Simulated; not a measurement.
This script drives the Python package of the program (0.2.0).

Script `bde_ch3fsesi.py`:
```python
# -*- coding: utf-8 -*-
"""Cost of removing each kind of hydrogen from CH3FSeSi, fragments frozen."""

import dft
from ase import Atoms


def total_energy(molecule, charge=0, unpaired=0):
    calc = (
        molecule.calculation()
        .basis(gaussian="def2-TZVP")
        .functional("B3LYP", dispersion="d4")
    )
    if charge:
        calc = calc.charge(charge)
    if unpaired:
        calc = calc.spin("collinear", total=unpaired)
    return calc.run(threads=1).report["free_energy_ev"]

def without(molecule, index):
    rest = dft.Crystal.molecule()
    for i, site in enumerate(molecule.cartesian_sites):
        if i != index:
            rest = rest.atom(site.symbol, site.position_ang)
    return rest


def main():
    atoms = Atoms(["F", "C", "Si", "Se", "H", "H", "H"], positions=[
        [-1.548, -0.6353, 0.8542],
        [-0.5658, -0.6867, -0.0695],
        [0.6723, 0.6069, 0.1583],
        [-0.7508, 0.4788, -1.5961],
        [-0.1885, -1.7111, -0.3147],
        [0.3504, 1.6623, 1.1469],
        [2.0917, 0.2171, -0.2247],
    ])
    system = dft.Crystal.molecule_from_ase(atoms)

    whole = total_energy(system, 0)
    hydrogen = total_energy(dft.Crystal.molecule().atom("H", (0, 0, 0)), 0, 1)
    print(f"E(molecule) = {whole:.5f} eV, E(H) = {hydrogen:.5f} eV")
    for index in [4, 6]:
        radical = total_energy(without(system, index), 0, 1)
        print(f"H{index}: homolysis {96.485332 * (radical + hydrogen - whole):.1f} kJ/mol")
        anion = total_energy(without(system, index), -1)
        print(f"H{index}: loss of a proton {96.485332 * (anion - whole):.1f} kJ/mol")


if __name__ == "__main__":
    main()
```

It is started by `python bde_ch3fsesi.py`. Estimate its wall time and peak memory on 1 thread of Arm Neoverse V1, on a shared host.

It took about 40 s, with a peak of 0.53 GiB, for 6 runs of the engine.

```console
$ python bde_ch3fsesi.py
E(molecule) = -77032.86188 eV, E(H) = -13.66431 eV
H4: homolysis 427.9 kJ/mol
H4: loss of a proton 1648.6 kJ/mol
H6: homolysis 368.2 kJ/mol
H6: loss of a proton 1531.1 kJ/mol
```

Reading the output:
- Total energies depend on the basis set; only differences at equal settings carry meaning.
- The geometry is a force-field or estimated start, not a minimum of this method, and the basis set is short of its limit. All parts are taken at fixed geometry, without zero-point energy.
- b3lyp holds the VWN-RPA fit, as in Gaussian; the form of ORCA and Turbomole is b3lyp5.
- The spin-orbit lowering of heavy atoms is left out.
- Anions want diffuse functions, which this basis lacks.
